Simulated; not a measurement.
# Mo2Rh: the cost of one run

Computed with an electronic-structure code (DFT PBEsol, scalar-relativistic, plane waves, PAW, unless a step's input says otherwise).

**1. The starting structure**

The structure is orthorhombic, space group Fmmm (No. 69). Conventional cell: a = 3.751 Å, b = 3.948 Å, c = 12.418 Å, α = 90.00°, β = 90.00°, γ = 90.00°. Mo (site symmetry mm2) has 8 Mo at 2.72 to 2.99 Å and 4 Rh at 2.73 to 2.80 Å as nearest neighbours. Rh (site symmetry mmm) has 4 Rh at 2.72 Å and 8 Mo at 2.73 to 2.80 Å as nearest neighbours.

Coordinates:

```
CELL_PARAMETERS angstrom
0.00000 1.97375 6.20880
1.87533 0.00000 6.20880
1.87533 1.97375 0.00000
ATOMIC_POSITIONS crystal
Mo 0.34058 0.34058 0.65942
Mo 0.65942 0.65942 0.34058
Rh 0.00000 0.00000 0.00000
```

The structure comes from the Materials Project (structure only).

**2. A distortion that keeps the symmetry**

What differs from the listed cell: strain xx, yy, zz, yz, xz, xy = -0.9, -9.4, +0.2, +0.0, +0.0, +0.0 %; atoms moved by 0.06 Å root mean square, at most 0.07 Å.

input.yaml

```yaml
crystal:
  lattice:
    - [0.0, 1.7889496002, 6.2222140145]
    - [1.8576663726, 0.0, 6.2222140145]
    - [1.8576663726, 1.7889496002, 0.0]
  atoms:
    - { symbol: Mo, position: [0.3464967826, 0.3464967826, 0.6535032174] }
    - { symbol: Mo, position: [0.6535032174, 0.6535032174, 0.3464967826] }
    - { symbol: Rh, position: [0.0, 0.0, 0.0] }
basis:
  ecutwfc: 420
kpoints:
  mp_grid: { grid: [16, 16, 16] }
hamiltonian:
  xc: pbesol
scf:
  occupations: { method: gaussian, width: 0.1 }
output:
  forces: true
  stress: true
  eigenvalues: true
```

What time and memory should one allow on 1 thread of an x86-64 CPU, shared host?

About 16 s, with a peak of 0.76 GiB.
